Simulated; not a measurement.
# HF (hydrogen fluoride) at r2SCAN0/3-21G

What is the electronic atomisation energy of HF (hydrogen fluoride) at r2SCAN0/3-21G? 

Program for the calculation: unnamed code.

57 further runs of the same task are left out: 1 that didn't finish, 56 set aside as unsound or not needed.

## (1) The structure to begin with

HF has 2 atoms, charge 0, and is taken as a singlet. SMILES: `F`. The coordinates come from a PBE0-D4/def2-TZVP relaxation.

Bond lengths: F1–H2 0.920 Å.

## (2) The energy at r2SCAN0/3-21G

File in.yaml:

```yaml
crystal:
  periodic: [false, false, false]
  atoms:
    - {symbol: F, position_ang: [-0.390000, 0.144600, -0.196400]}
    - {symbol: H, position_ang: [0.390000, -0.144600, 0.196400]}
basis:
  gaussian:
    orbitals: 3-21G.json
hamiltonian:
  xc: {name: r2SCAN0}
accuracy: high
```

The basis set 3-21G is read from a file made from the Basis Set Exchange's data (not shown).

Started as:

```bash
dft run in.yaml --threads 1 --pin off --max-ram 2610MiB --events-out events.jsonl --progress --plain --runs-dir runs
```

Standard output:

```text
Warning: RAYON_NUM_THREADS=1 ignored (pool sized by the plan → 1); use --threads N
Functional definition: r2SCAN0
  name "r2SCAN0"
  parameter a = 0.25
  parameter k0 = 0.174
  parameter k1 = 0.065
  parameter a1 = 4.9479
  exchange = (1 - a)*r2scan_x(k0 = k0, k1 = k1, a1 = a1) + a*exact_x
  correlation = r2scan_c
151 factors; integrals over basis functions are off by at most 4.4e-9 eV
mean field evaluation 1: about -2715.0722 eV, gradient 2.6e1 eV
mean field evaluation 2: about -2715.3377 eV, gradient 2.4e1 eV
mean field evaluation 4: about -2716.0180 eV, gradient 3.6e-1 eV
mean field evaluation 8: about -2716.0174 eV, gradient 2.0e-3 eV
mean field evaluation 16: about -2716.0174 eV, gradient 5.5e-9 eV
mean field -2716.01735145 eV, -99.8117966829 hartree, gradient 5.5e-9 eV, S^2 0.000000; 0 other end points of the search recorded, 0 dependent functions left out
reference -2716.01735158 eV, -99.8117966880 hartree; 5, 5 occupied and 6, 6 virtual orbitals, 151 factors
Total energy: -2716.01735158 eV, -99.8117966880 hartree
```

Run time: 0.62 s. Hardware: 1 thread of Arm Neoverse V2, shared host.

## (3) The F atom at the same level

File in.yaml:

```yaml
basis:
  gaussian: {orbitals: 3-21G.json}
crystal:
  periodic: [false, false, false]
  atoms:
    - {symbol: F, position_ang: [0.000000, 0.000000, 0.000000]}
magnetization: {spin_polarized: true, initial_magnetization: 1}
hamiltonian: {xc: {name: r2SCAN0}}
accuracy: high
```

The basis set 3-21G is read from a file made from the Basis Set Exchange's data (not shown).

Started as:

```bash
dft run in.yaml --threads 1 --pin off --max-ram 2610MiB --events-out events.jsonl --progress --plain --runs-dir runs
```

Standard output (excerpt; [...] marks lines left out):

```text
Warning: RAYON_NUM_THREADS=1 ignored (pool sized by the plan → 1); use --threads N
[... 8 set-up lines as earlier in the session ...]
42 factors; integrals over basis functions are off by at most 1.1e-8 eV
mean field evaluation 1: about -2697.7107 eV, gradient 2.1e0 eV
mean field evaluation 2: about -2697.7221 eV, gradient 5.9e-1 eV
mean field evaluation 4: about -2697.7236 eV, gradient 2.4e-1 eV
mean field evaluation 8: about -2697.7238 eV, gradient 5.6e-5 eV
mean field -2697.72375031 eV, -99.1395192412 hartree, gradient 4.8e-8 eV, S^2 0.750225; 0 other end points of the search recorded, 0 dependent functions left out
reference -2697.72375036 eV, -99.1395192429 hartree; 5, 4 occupied and 4, 5 virtual orbitals, 42 factors
Total energy: -2697.72375036 eV, -99.1395192429 hartree
```

It took 0.7 s on 1 thread of Arm Neoverse V2, shared host; peak memory 0.097 GiB.

## (4) The H atom, same level

File input.yaml:

```yaml
crystal:
  periodic: [false, false, false]
  atoms:
    - {symbol: H, position_ang: [0.000000, 0.000000, 0.000000]}
basis:
  gaussian: {orbitals: 3-21G.json}
magnetization: {spin_polarized: true, initial_magnetization: 1}
hamiltonian: {xc: {name: r2SCAN0}}
accuracy: high
```

The basis set 3-21G is read from a file made from the Basis Set Exchange's data (not shown).

Started as:

```bash
dft run input.yaml --threads 1 --pin off --max-ram 2610MiB --events-out events.jsonl --progress --plain --runs-dir runs
```

Standard output (excerpt; [...] marks lines left out):

```text
Warning: RAYON_NUM_THREADS=1 ignored (pool sized by the plan → 1); use --threads N
[... 8 set-up lines as earlier in the session ...]
3 factors; integrals over basis functions are off by at most 1.3e-8 eV
mean field evaluation 1: about -13.4888 eV, gradient 5.4e-1 eV
mean field evaluation 2: about -13.4912 eV, gradient 6.0e-2 eV
mean field evaluation 4: about -13.4906 eV, gradient 3.7e-5 eV
mean field evaluation 8: about -13.4906 eV, gradient 2.0e-10 eV
mean field -13.49055075 eV, -0.4957685958 hartree, gradient 3.5e-9 eV, S^2 0.750000; 0 other end points of the search recorded, 0 dependent functions left out
reference -13.49055103 eV, -0.4957686062 hartree; 1, 0 occupied and 1, 2 virtual orbitals, 3 factors
Total energy: -13.49055103 eV, -0.4957686062 hartree
```

Wall time 0.34 s (1 thread of Arm Neoverse V2, shared host).

## (5) Results

Level: r2SCAN0/3-21G.

```
                     quantity         value
       molecule: total energy  -99.81180 Eh
         F atom: total energy  -99.13952 Eh
                 F atom: ⟨S²⟩         0.750
         H atom: total energy   -0.49577 Eh
                 H atom: ⟨S²⟩         0.750
electronic atomisation energy      4.803 eV
```

In words: Taking the molecule apart into free atoms costs 4.80 eV (463 kJ/mol), before zero-point energy and without spin-orbit coupling. The basis has no polarisation functions, which makes bonds too weak.
